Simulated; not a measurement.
# GaCuC6N6: from a guess to a relaxed structure, part 2 of 3

Where does this trial cell of GaCuC6N6 go when cell and atoms are let free?

DFT PBE, scalar-relativistic, plane waves, PAW. The steps go on from the part before.

### 3 Rough relaxation on the coarse mesh

Input file input.yaml:

```yaml
crystal:
  lattice:
    - [0.0, 5.0735, 5.0735]
    - [5.0735, 0.0, 5.0735]
    - [5.0735, 5.0735, 0.0]
  atoms:
    - { symbol: Ga, position: [0.0, 0.0, 0.0] }
    - { symbol: Cu, position: [0.5, 0.5, 0.5], spin: 1.0 }
    - { symbol: C, position: [0.81314674, 0.18685326, 0.18685326] }
    - { symbol: C, position: [0.18685326, 0.81314674, 0.18685326] }
    - { symbol: C, position: [0.18685326, 0.18685326, 0.81314674] }
    - { symbol: C, position: [0.18685326, 0.81314674, 0.81314674] }
    - { symbol: C, position: [0.81314674, 0.18685326, 0.81314674] }
    - { symbol: C, position: [0.81314674, 0.81314674, 0.18685326] }
    - { symbol: "N", position: [0.69784173, 0.30215827, 0.30215827] }
    - { symbol: "N", position: [0.30215827, 0.69784173, 0.30215827] }
    - { symbol: "N", position: [0.30215827, 0.30215827, 0.69784173] }
    - { symbol: "N", position: [0.30215827, 0.69784173, 0.69784173] }
    - { symbol: "N", position: [0.69784173, 0.30215827, 0.69784173] }
    - { symbol: "N", position: [0.69784173, 0.69784173, 0.30215827] }
basis:
  ecutwfc: 420
kpoints:
  mp_grid: { grid: [4, 4, 4] }
hamiltonian:
  xc: pbe
scf:
  occupations: { method: gaussian, width: 0.1 }
  lower_state_search: "off"
output:
  forces: true
  stress: true
  eigenvalues: true
  populations: true
magnetization:
  spin_polarized: true
relax:
  adjacent_minimum: "off"
  f_tol: 0.04
  max_steps: 70
  cell: { stress_tol: 0.4 }
```

The run is started by

```sh
dft run input.yaml --threads 1 --pin off --max-ram 2560MiB --backend cpu --events-out ev --progress --plain --runs-dir out
```

Log:

```text
Warning: RAYON_NUM_THREADS=1 ignored (pool sized by the plan → 1); use --threads N
Engine: dft, x86_64-unknown-linux-gnu
Pseudopotentials: kind: paw
Pseudopotential: Ga, paw, valence charge 13, recommended cutoff 420 eV (normal), Ga.paw
Pseudopotential: Cu, paw, valence charge 19, recommended cutoff 420 eV (normal), Cu.paw
Pseudopotential: C, paw, valence charge 4, recommended cutoff 420 eV (normal), C.paw
Pseudopotential: N, paw, valence charge 5, recommended cutoff 420 eV (normal), N.paw
Functional definition: PBE
  parameter kappa = 0.804
  parameter beta = 0.06672455060314922
  exchange = pbe_x(kappa = kappa, mu = beta*pi^2/3)
  correlation = pbe_c(beta = beta)
Crystal: 14 atoms, lattice volume = 261.188 Å³
Basis set: ecut = 420 eV, 5029 PW (Γ), exchange–correlation on 96×96×96 points (8 copies of the dense FFT grid, shifted against one another)
Bands: 58, of which v1, the nominal top of the filled ones, is band 43 counted from 1 (42 counted from 0)
Symmetry: 48 space group operations
Space group: Fm-3m (ITA 225), of the structure as read, at distance tolerance 6.4e-5 Å
Magnetic group: BNS 225.116 (UNI 1618), of the structure as read, at distance tolerance 6.4e-5 Å
k-points: 8 of 64
Non-local potential: Ga, projectors of the file, l = 0: 2, l = 1: 2, l = 2: 3, l = 3: 1
Non-local potential: Cu, projectors of the file, l = 0: 3, l = 1: 2, l = 2: 3, l = 3: 1
Non-local potential: C, projectors of the file, l = 0: 2, l = 1: 2, l = 2: 1
Non-local potential: N, projectors of the file, l = 0: 2, l = 1: 2, l = 2: 1
PAW form: soft (Blöchl's): semilocal exchange-correlation on the pseudo side does not see the compensation charge
PAW one-centre angular grid: Ga, 590 points (default); XC on 64 Gauss nodes
PAW one-centre angular grid: Cu, 590 points (default); XC on 64 Gauss nodes
PAW one-centre angular grid: C, 110 points (default); XC on 64 Gauss nodes
PAW one-centre angular grid: N, 110 points (default); XC on 64 Gauss nodes
Initial density: superposition of atomic densities (chi_scale 0.1, normalization cell, long waves kept (reshape's long-wave potential 0.12 eV rms))
Starting moments: Σ|m| = 1 μB on 1 of 14 sites
Initial wavefunctions: pseudopotential atomic-orbital guess
Functional: x = pbe(κ = 0.804, μ = 0.2195149727645171), c = pbe(β = 0.06672455060314922)
SCF iter   1: F=—  HF=-14213.942360 eV  |F-HF|=—  |Δ(HF+E_count)|=         —  Δρ=6.24e-2 (↑5.18e-2 ↓6.24e-2)  dr2=2.97e1  dr2_m=9.88e-1  M=2.000 μB ∫|m|=2.016 μB  β_m=1.00  ethr=3.10e-3  ⟨swp⟩=5.5  Hψ=3975  notcnv=0
preconditioner: auto → Resta (q_TF=auto, 2.267 Å⁻¹)  ε∞=3.3  [insulator: Δε(μ)=0.425 eV  Ē_g=13.417 eV  σ=0.100 eV  W_gap=1.00  n_scr=58 (ndim 8)  ℏωp=20.3 eV  f_vac=0.293  D(μ)=0.02/eV (n_scr^D=0)  ε∞_Penn≈3.3]
spin=Collinear: Resta preconditioning applied to the charge; magnetization (m = ρ↑ − ρ↓) channel mixes plain (no charge-response kernel on spin).
SCF iter   2: F=—  HF=-14209.170054 eV  |F-HF|=—  |Δ(HF+E_count)|=    4.77e0  Δρ=6.02e-2 (↑3.03e-2 ↓6.02e-2)  dr2=1.06e1  dr2_m=2.42e0  M=1.097 μB ∫|m|=1.187 μB  β_m=0.30  ethr=3.10e-3  ⟨swp⟩=3.0  Hψ=2005  notcnv=0  defer=98
SCF iter   3: F=—  HF=-14207.973161 eV  |F-HF|=—  |Δ(HF+E_count)|=    1.20e0  Δρ=3.96e-2 (↑2.80e-2 ↓3.96e-2)  dr2=1.05e1  dr2_m=1.87e-1  M=2.000 μB ∫|m|=2.108 μB  β_m=1.00  ethr=3.10e-3  ⟨swp⟩=2.8  Hψ=1900  notcnv=0  defer=116
SCF iter   4: F=—  HF=-14205.867804 eV  |F-HF|=—  |Δ(HF+E_count)|=    2.11e0  Δρ=2.07e-2 (↑1.63e-2 ↓2.07e-2)  dr2=4.39e-1  dr2_m=7.49e-1  M=1.747 μB ∫|m|=1.848 μB  β_m=0.30  ethr=3.10e-3  ⟨swp⟩=2.8  Hψ=1836  notcnv=0  defer=117
SCF iter   5: F=—  HF=-14205.907385 eV  |F-HF|=—  |Δ(HF+E_count)|=   3.96e-2  Δρ=1.10e-2 (↑1.10e-2 ↓7.86e-3)  dr2=1.62e-1  dr2_m=1.83e-1  M=1.883 μB ∫|m|=1.988 μB  β_m=0.30  ethr=5.10e-4  ⟨swp⟩=1.9  Hψ=1060  notcnv=0  defer=117
SCF iter   6: F=—  HF=-14205.935422 eV  |F-HF|=—  |Δ(HF+E_count)|=   2.80e-2  Δρ=7.12e-3 (↑6.04e-3 ↓7.12e-3)  dr2=1.80e-2  dr2_m=1.00e-1  M=1.881 μB ∫|m|=1.988 μB  β_m=0.30  ethr=1.88e-4  ⟨swp⟩=2.0  Hψ=1542  notcnv=0  defer=117
SCF iter   7: F=—  HF=-14205.961464 eV  |F-HF|=—  |Δ(HF+E_count)|=   2.60e-2  Δρ=4.39e-3 (↑4.39e-3 ↓2.36e-3)  dr2=2.25e-2  dr2_m=2.55e-2  M=1.931 μB ∫|m|=2.042 μB  β_m=1.00  ethr=2.10e-5  ⟨swp⟩=2.1  Hψ=1523  notcnv=0  defer=116
SCF iter   8: F=—  HF=-14205.990694 eV  |F-HF|=—  |Δ(HF+E_count)|=   2.92e-2  Δρ=5.61e-3 (↑5.11e-4 ↓5.61e-3)  dr2=7.34e-2  dr2_m=2.07e-2  M=1.874 μB ∫|m|=1.993 μB  β_m=0.30  ethr=2.10e-5  ⟨swp⟩=2.0  Hψ=1511  notcnv=0  defer=116
SCF iter   9: F=—  HF=-14205.987392 eV  |F-HF|=—  |Δ(HF+E_count)|=   3.30e-3  Δρ=3.66e-4 (↑3.66e-4 ↓3.02e-4)  dr2=4.39e-4  dr2_m=1.51e-4  M=1.933 μB ∫|m|=2.053 μB  β_m=1.00  ethr=2.10e-5  ⟨swp⟩=2.1  Hψ=1400  notcnv=0  defer=116
SCF iter  10: F=—  HF=-14205.988754 eV  |F-HF|=—  |Δ(HF+E_count)|=   1.36e-3  Δρ=4.30e-4 (↑2.27e-4 ↓4.30e-4)  dr2=5.32e-4  dr2_m=1.70e-4  M=1.945 μB ∫|m|=2.068 μB  β_m=1.00  ethr=5.10e-7  ⟨swp⟩=2.0  Hψ=1246  notcnv=0  defer=116
SCF iter  11: F=—  HF=-14205.989238 eV  |F-HF|=—  |Δ(HF+E_count)|=   4.84e-4  Δρ=1.11e-4 (↑9.93e-5 ↓1.11e-4)  dr2=2.24e-5  dr2_m=2.11e-5  M=1.945 μB ∫|m|=2.070 μB  β_m=0.30  ethr=5.10e-7  ⟨swp⟩=2.0  Hψ=1477  notcnv=0  defer=116
SCF iter  12: F=—  HF=-14205.989483 eV  |F-HF|=—  |Δ(HF+E_count)|=   2.45e-4  Δρ=3.75e-4 (↑9.13e-5 ↓3.75e-4)  dr2=4.92e-4  dr2_m=6.25e-5  M=1.951 μB ∫|m|=2.076 μB  β_m=1.00  ethr=2.60e-8  ⟨swp⟩=2.0  Hψ=1509  notcnv=0  defer=116
SCF iter  13: F=—  HF=-14205.989633 eV  |F-HF|=—  |Δ(HF+E_count)|=   1.51e-4  Δρ=1.75e-4 (↑1.61e-4 ↓1.75e-4)  dr2=2.93e-4  dr2_m=9.22e-7  M=1.953 μB ∫|m|=2.078 μB  β_m=1.00  ethr=2.60e-8  ⟨swp⟩=2.0  Hψ=1240  notcnv=0  defer=116
SCF iter  14: F=—  HF=-14205.989824 eV  |F-HF|=—  |Δ(HF+E_count)|=   1.91e-4  Δρ=6.51e-4 (↑4.48e-5 ↓6.51e-4)  dr2=1.02e-3  dr2_m=2.69e-4  M=1.947 μB ∫|m|=2.072 μB  β_m=0.30  ethr=2.60e-8  ⟨swp⟩=3.1  Hψ=1812  notcnv=0  defer=116
SCF iter  15: F=—  HF=-14205.989813 eV  |F-HF|=—  |Δ(HF+E_count)|=   1.12e-5  Δρ=1.47e-5 (↑1.32e-5 ↓1.47e-5)  dr2=7.05e-7  dr2_m=2.91e-7  M=1.952 μB ∫|m|=2.078 μB  β_m=1.00  ethr=2.60e-8  ⟨swp⟩=2.1  Hψ=1515  notcnv=0  defer=116
SCF iter  16: F=—  HF=-14205.989854 eV  |F-HF|=—  |Δ(HF+E_count)|=   4.17e-5  Δρ=4.52e-5 (↑1.80e-5 ↓4.52e-5)  dr2=2.42e-6  dr2_m=2.32e-6  M=1.953 μB ∫|m|=2.079 μB  β_m=1.00  ethr=8.20e-10  ⟨swp⟩=2.2  Hψ=1506  notcnv=0  defer=116
SCF iter  17: F=—  HF=-14205.989709 eV  |F-HF|=—  |Δ(HF+E_count)|=   1.45e-4  Δρ=1.31e-5 (↑5.02e-6 ↓1.31e-5)  dr2=6.45e-7  dr2_m=1.16e-7  M=1.953 μB ∫|m|=2.080 μB  β_m=0.30  ethr=8.20e-10  ⟨swp⟩=2.2  Hψ=1504  notcnv=0  defer=116
Mixer restart at iter 17: flushing history
spin-set hold released at iteration 17 (settled: charge residual and site-moment steps within their bounds): the magnetisation degrees of freedom join the quasi-Newton model from the next iteration; the mixer history was flushed
SCF iter  18: F=—  HF=-14205.989723 eV  |F-HF|=—  |Δ(HF+E_count)|=   1.39e-5  Δρ=1.35e-5 (↑9.72e-6 ↓1.35e-5)  dr2=2.58e-7  dr2_m=2.90e-7  M=1.954 μB ∫|m|=2.080 μB  β_m=0.65  ethr=7.50e-10  ⟨swp⟩=2.0  Hψ=1487  notcnv=0  defer=116
SCF iter  19: F=—  HF=-14205.989740 eV  |F-HF|=—  |Δ(HF+E_count)|=   1.68e-5  Δρ=8.91e-5 (↑8.52e-6 ↓8.91e-5)  dr2=1.97e-5  dr2_m=4.92e-6  M=1.955 μB ∫|m|=2.082 μB  β_m=0.66  ethr=3.01e-10  ⟨swp⟩=3.0  Hψ=1843  notcnv=0  defer=116
SCF iter  20: F=—  HF=-14205.989738 eV  |F-HF|=—  |Δ(HF+E_count)|=   1.70e-6  Δρ=1.16e-5 (↑7.39e-6 ↓1.16e-5)  dr2=9.41e-8  dr2_m=2.09e-7  M=1.955 μB ∫|m|=2.082 μB  β_m=0.79  ethr=3.01e-10  ⟨swp⟩=2.6  Hψ=1545  notcnv=0  defer=116
SCF iter  21: F=—  HF=-14205.989739 eV  |F-HF|=—  |Δ(HF+E_count)|=   1.13e-7  Δρ=4.18e-6 (↑2.20e-6 ↓4.18e-6)  dr2=1.04e-7  dr2_m=6.61e-9  M=1.955 μB ∫|m|=2.082 μB  β_m=0.83  ethr=1.09e-10  ⟨swp⟩=11.3  Hψ=4164  notcnv=0
iter 22 did not close the SCF: its close was put off for a magnetic moment that had not settled (scf_convergence_deferred on its scf_iter line)
SCF iter  22: F=-14205.989738 eV  HF=-14205.989739 eV  |F-HF|=1.02e-7  |Δ(HF+E_count)|=   7.75e-9  Δρ=5.75e-6 (↑1.53e-6 ↓5.75e-6)  dr2=9.69e-8  dr2_m=1.19e-8  M=1.955 μB ∫|m|=2.082 μB  β_m=0.59  ethr=1.09e-10  ⟨swp⟩=2.1  Hψ=2818  notcnv=0
SCF iter  23: F=-14205.989739 eV  HF=-14205.989739 eV  |F-HF|=2.78e-9  |Δ(HF+E_count)|=   1.34e-8  Δρ=1.02e-6 (↑2.92e-7 ↓1.02e-6)  dr2=2.77e-9  dr2_m=5.29e-10  M=1.955 μB ∫|m|=2.082 μB  ethr=1.09e-10  ⟨swp⟩=2.7  Hψ=2866  notcnv=0
SCF 1 converged in 23 iterations: F = -14205.989739 eV  dr2 = 2.77e-9
relax step   1: F+E_penalty+E_count = -14205.98973851 eV  Δ(F+E_penalty+E_count) = +0.000e0 eV  max|allowed force component| = 4.526e0 eV/Å  Δτ_max = 0.0000 Å  P = +8.578 GPa  Ω = 261.188 Å³  (23 SCF iters, dr2 threshold 1.00e-7 eV, accepted)
[... from here on, the SCF cycles and remarks between the steps are left out ...]
relax step   2: F+E_penalty+E_count = -14207.83985364 eV  Δ(F+E_penalty+E_count) = -1.850e0 eV  max|allowed force component| = 1.426e0 eV/Å  Δτ_max = 0.0758 Å  P = +3.308 GPa  Ω = 279.539 Å³  energy of the carried Pulay correction = -3.929e-2 eV  (11 SCF iters, dr2 threshold 1.40e-6 eV, accepted)
relax step   3: F+E_penalty+E_count = -14208.21904407 eV  Δ(F+E_penalty+E_count) = -3.792e-1 eV  max|allowed force component| = 3.001e-1 eV/Å  Δτ_max = 0.0471 Å  P = +0.838 GPa  Ω = 290.978 Å³  energy of the carried Pulay correction = -6.246e-2 eV  (9 SCF iters, dr2 threshold 1.40e-6 eV, accepted)
relax step   4: F+E_penalty+E_count = -14208.20047061 eV  Δ(F+E_penalty+E_count) = +1.857e-2 eV  max|allowed force component| = 1.085e0 eV/Å  Δτ_max = 0.0226 Å  P = -1.794 GPa  Ω = 299.144 Å³  energy of the carried Pulay correction = -7.843e-2 eV  (10 SCF iters, dr2 threshold 1.40e-6 eV, rejected (line search))
relax step   5: F+E_penalty+E_count = -14208.24731615 eV  Δ(F+E_penalty+E_count) = -2.827e-2 eV  max|allowed force component| = 3.607e-2 eV/Å  Δτ_max = 0.0187 Å  P = +0.059 GPa  Ω = 294.937 Å³  energy of the carried Pulay correction = -7.026e-2 eV  (11 SCF iters, accepted)
relax step   6: F+E_penalty+E_count = -14208.37335955 eV  Δ(F+E_penalty+E_count) = -1.260e-1 eV  max|allowed force component| = 4.062e-2 eV/Å  Δτ_max = 0.0000 Å  P = +0.628 GPa  Ω = 294.937 Å³  stress off target by 6.28e-1 GPa  SCF on the basis re-selected at this cell (its energy is not comparable with the rows above)  (8 SCF iters)
relax step   7: F+E_penalty+E_count = -14208.37492930 eV  Δ(F+E_penalty+E_count) = -1.570e-3 eV  max|allowed force component| = 1.737e-2 eV/Å  Δτ_max = 0.0042 Å  P = +0.129 GPa  Ω = 297.755 Å³  energy of the carried Pulay correction = -5.661e-3 eV  (8 SCF iters, dr2 threshold 9.85e-7 eV, accepted)
relax step   8: F+E_penalty+E_count = -14208.38095185 eV  Δ(F+E_penalty+E_count) = -6.023e-3 eV  max|allowed force component| = 1.769e-2 eV/Å  Δτ_max = 0.0000 Å  P = +0.137 GPa  Ω = 297.755 Å³  stress off target by 1.37e-1 GPa  SCF on the basis re-selected at this cell (its energy is not comparable with the rows above)  (6 SCF iters)
basis re-selected at this cell: Δ(F+E_penalty+E_count) = -6.023e-3 eV, ΔP = +0.008 GPa vs the last step (what re-selecting the basis moved, of the pressure what is left beyond the Pulay correction that the steps carried, after the strain that the cell walked since its last selection, with what the two solves' SCF thresholds leave and, on support functions, any second-order correction that the steps lacked; it is no measure of the basis error at this ecutwfc). The dense FFT grid was sized anew with the basis: this SCF ran on 54×54×54 points, the steps before it on 50×50×50, so part of this shift can come from that change (see relax.cell in the input reference). This SCF's stress stands 1.37e-1 GPa from its target on what of the cell is left free (relax.cell.stress_tol is 4.00e-1 GPa) and its largest allowed force component is 1.77e-2 eV/Å (relax.f_tol is 4.00e-2 eV/Å): within both
SCF converged after 6 iterations
Magnetization: 1.9998 μB (43.9999 up, 42.0001 down)
Absolute magnetization: 2.1938 μB (∫|ρ↑−ρ↓|, with the PAW one-centre terms)
Spin contamination: 0.0038 ħ² per cell (⟨S²⟩ above its minimum at these occupations)
Per-site moments (μB) at R_I (Å): [(0.013167748735430286, 0.8798113840567544), (1.0067193018046203, 0.8268412179283702), (0.013294855082534491, 0.47960002046251404), (0.013294855082534428, 0.47960002046251404), (0.013294855082534493, 0.4796000204625139), (0.013294855082534513, 0.4796000204625142), (0.013294855082534501, 0.4796000204625142), (0.0132948550825345, 0.4796000204625142), (0.065798531978542, 0.47960002046251404), (0.06579853197854205, 0.47960002046251404), (0.06579853197854195, 0.4796000204625139), (0.065798531978542, 0.4796000204625142), (0.06579853197854198, 0.4796000204625142), (0.06579853197854198, 0.4796000204625142)]
Free energy (F): -14208.380952 eV
Harris-Foulkes:  -14208.380952 eV  (|F-HF|=1.03e-9)
Internal energy: -14208.380902 eV  (E = F + TS)
E sigma→0 (E₀):  -14208.380927 eV
Entropy (-TS):   -0.000049 eV (-0.004 meV/atom)
Fermi energy:    -1.286931 eV
--- Per-component energies (eV) ---
  E_band       = -1286.121763
  E_kinetic    = 1686.008648
  E_local      = -15275.651112  (includes V_loc(G=0)·N_el)
  E_nonlocal   = 1258.779433
  E_hartree    = 6499.075853
  E_xc         = -783.077656
  E_vxc        = -955.128757  (∫ρ·V_xc dr)
  E_paw        = -5001.590058  (= ΣΔE_a)
  E_vpaw       = -998.284857  (= ΣTr[D̂ρ^β])
  E_aug_tail   = 0.000855  (compensation charges beyond the density's cutoff)
  E_ewald      = -2591.926865
  E_smearing   = -0.000049  (= −TS)
  E_closure    = -0.000000  (closes the sum)
  Σ components = -14208.380952   (vs F -14208.380952, Δ=0.00e0)
--- Forces (eV/Å), atoms counted from 1 ---
  atom   1  Ga     0.00000000    -0.00000000     0.00000000
  atom   2  Cu     0.00000000    -0.00000000    -0.00000000
  atom   3  C      0.00964210    -0.00000000    -0.00000000
  atom   4  C      0.00000000     0.00964210     0.00000000
  atom   5  C      0.00000000     0.00000000     0.00964210
  atom   6  C     -0.00964210     0.00000000     0.00000000
  atom   7  C      0.00000000    -0.00964210     0.00000000
  atom   8  C     -0.00000000    -0.00000000    -0.00964210
  atom   9  N     -0.01768623    -0.00000000     0.00000000
  atom  10  N      0.00000000    -0.01768623     0.00000000
  atom  11  N      0.00000000     0.00000000    -0.01768623
  atom  12  N      0.01768623     0.00000000    -0.00000000
  atom  13  N     -0.00000000     0.01768623    -0.00000000
  atom  14  N      0.00000000    -0.00000000     0.01768623
  max |Σ_I F_I| component: 7.52e-18 eV/Å
--- Stress (GPa, compression-positive) ---
        0.136746      -0.000000      -0.000000
       -0.000000       0.136746      -0.000000
       -0.000000      -0.000000       0.136746
  P = ⅓ Tr σ = 0.1367 GPa (1.367 kbar)
--- Band table (eV; the first three rows and the last of 16) ---
  k-point 0 ↑: bands = ["-115.8245", "-73.1137", "-73.1137", "-73.1137", "-17.9528", "-17.6871", "-17.6871", "-17.6871", "-17.6086", "-17.6086", "-14.4034", "-14.4034", "-14.2271", "-14.2271", "-14.2271", "-9.9169", "-8.0573", "-7.9135", "-7.9135", "-7.3607", "-7.3607", "-7.3607", "-5.5776", "-5.5776", "-5.5776", "-4.7629", "-4.7629", "-4.7629", "-3.8092", "-3.8092", "-3.8092", "-3.6257", "-3.6257", "-3.5474", "-3.5474", "-3.5474", "-3.4968", "-3.4968", "-3.4968", "-3.0144", "-3.0144", "-3.0144", "-1.5226", "-1.5226", "3.1448", "3.1448", "3.1448", "3.8102", "4.3443", "4.3443", "4.3443", "5.1790", "5.1790", "5.1790", "6.3676", "6.5318", "6.5318", "6.5318"]
[... 3 lines left out ...]
--- Relaxed structure (6 steps of the walk, 5 accepted, 2 SCFs on fresh bases) ---
  F+E_penalty+E_count = -14208.38095185 eV   max|allowed force component| = 1.769e-2 eV/Å   (the final SCF, on the basis selected at the relaxed cell)
  cell:  # Å, volume = 297.7551 Å³
    - [1.5162712557265079e-33, 5.300006357448822, 5.300006357448822]
    - [5.300006357448822, -1.0966992148927614e-33, 5.300006357448822]
    - [5.300006357448822, 5.300006357448822, -1.8152262867190537e-33]
  atoms:
    - { symbol: Ga, position: [-3.251278530451107e-19, 5.418797550751851e-19, -6.868898303770042e-20] }
    - { symbol: Cu, position: [0.5, 0.5, 0.5] }
    - { symbol: C, position: [0.7987855165905406, 0.20121448340945935, 0.20121448340945935] }
    - { symbol: C, position: [0.20121448340945935, 0.7987855165905406, 0.20121448340945935] }
    - { symbol: C, position: [0.20121448340945938, 0.20121448340945938, 0.7987855165905406] }
    - { symbol: C, position: [0.20121448340945924, 0.7987855165905408, 0.7987855165905406] }
    - { symbol: C, position: [0.7987855165905408, 0.20121448340945924, 0.7987855165905406] }
    - { symbol: C, position: [0.7987855165905408, 0.7987855165905408, 0.20121448340945924] }
    - { symbol: N, position: [0.6891001088892171, 0.31089989111078287, 0.31089989111078287] }
    - { symbol: N, position: [0.31089989111078287, 0.6891001088892171, 0.31089989111078287] }
    - { symbol: N, position: [0.31089989111078287, 0.31089989111078287, 0.6891001088892171] }
    - { symbol: N, position: [0.31089989111078276, 0.6891001088892172, 0.6891001088892172] }
    - { symbol: N, position: [0.6891001088892172, 0.31089989111078276, 0.6891001088892172] }
    - { symbol: N, position: [0.6891001088892172, 0.6891001088892172, 0.31089989111078276] }
--- Löwdin populations: 14 sites ---
  site symbol       q [e]    m [muB]
     0     Ga     12.5731     0.0260
     1     Cu     17.6079     0.8251
     2      C      3.9576     0.0121
     3      C      3.9576     0.0121
     4      C      3.9576     0.0121
     5      C      3.9576     0.0121
     6      C      3.9576     0.0121
     7      C      3.9576     0.0121
     8      N      5.2183     0.1710
     9      N      5.2183     0.1710
    10      N      5.2183     0.1710
    11      N      5.2183     0.1710
    12      N      5.2183     0.1710
    13      N      5.2183     0.1710
  spilling = 0.008876 (of n_electrons = 86.000000)
```

It took 84 s on 1 thread of Intel Xeon 6975P-C (Granite Rapids), shared host; peak memory 0.77 GiB.

The steps of the relaxation:

| step | E - E(step 1) (eV/cell) | largest force component (eV/Å) | pressure (GPa) | volume (Å³) |
| --- | --- | --- | --- | --- |
| 1 | 0.0000 | 4.5256 | 8.58 | 261.19 |
| 2 | -1.8501 | 1.4256 | 3.31 | 279.54 |
| 3 | -2.2293 | 0.3001 | 0.84 | 290.98 |
| 4 | -2.2107 | 1.0847 | -1.79 | 299.14 |
| 5 | -2.2576 | 0.0361 | 0.06 | 294.94 |
| 6 | -2.3836 | 0.0406 | 0.63 | 294.94 |
| 7 | -2.3852 | 0.0174 | 0.13 | 297.76 |
| 8 | -2.3912 | 0.0177 | 0.14 | 297.76 |

Step 1 is the start. Steps 6, 8 each repeat the geometry before them on a plane-wave basis chosen anew, so the energy can jump there without any move. Step 4 was tried and not accepted.

|  | before | after | change |
| --- | --- | --- | --- |
| a (Å) | 7.175 | 7.495 | +4.5 % |
| b (Å) | 7.175 | 7.495 | +4.5 % |
| c (Å) | 7.175 | 7.495 | +4.5 % |
| volume (Å³/atom) | 18.66 | 21.27 | +14.0 % |
| shortest distance (Å) | 1.170 | 1.163 | -0.6 % |
| space group (0.01 Å) | Fm-3m | Fm-3m | same |

The run keeps the 48 symmetry operations of the start, so it could not have lowered the symmetry.

Site by site:

| atom | moment in the atom's sphere (μB) | Löwdin electrons |
| --- | --- | --- |
| Ga1 | 0.01 | 12.57 |
| Cu2 | 1.01 | 17.61 |
| C3 | 0.01 | 3.96 |
| C4 | 0.01 | 3.96 |
| C5 | 0.01 | 3.96 |
| C6 | 0.01 | 3.96 |
| C7 | 0.01 | 3.96 |
| C8 | 0.01 | 3.96 |
| N9 | 0.07 | 5.22 |
| N10 | 0.07 | 5.22 |
| N11 | 0.07 | 5.22 |
| N12 | 0.07 | 5.22 |
| N13 | 0.07 | 5.22 |
| N14 | 0.07 | 5.22 |

The Löwdin counts miss 0.76 of the 86 electrons, which the atomic orbitals do not span, so they are no charges.

[end of part 2 of 3]
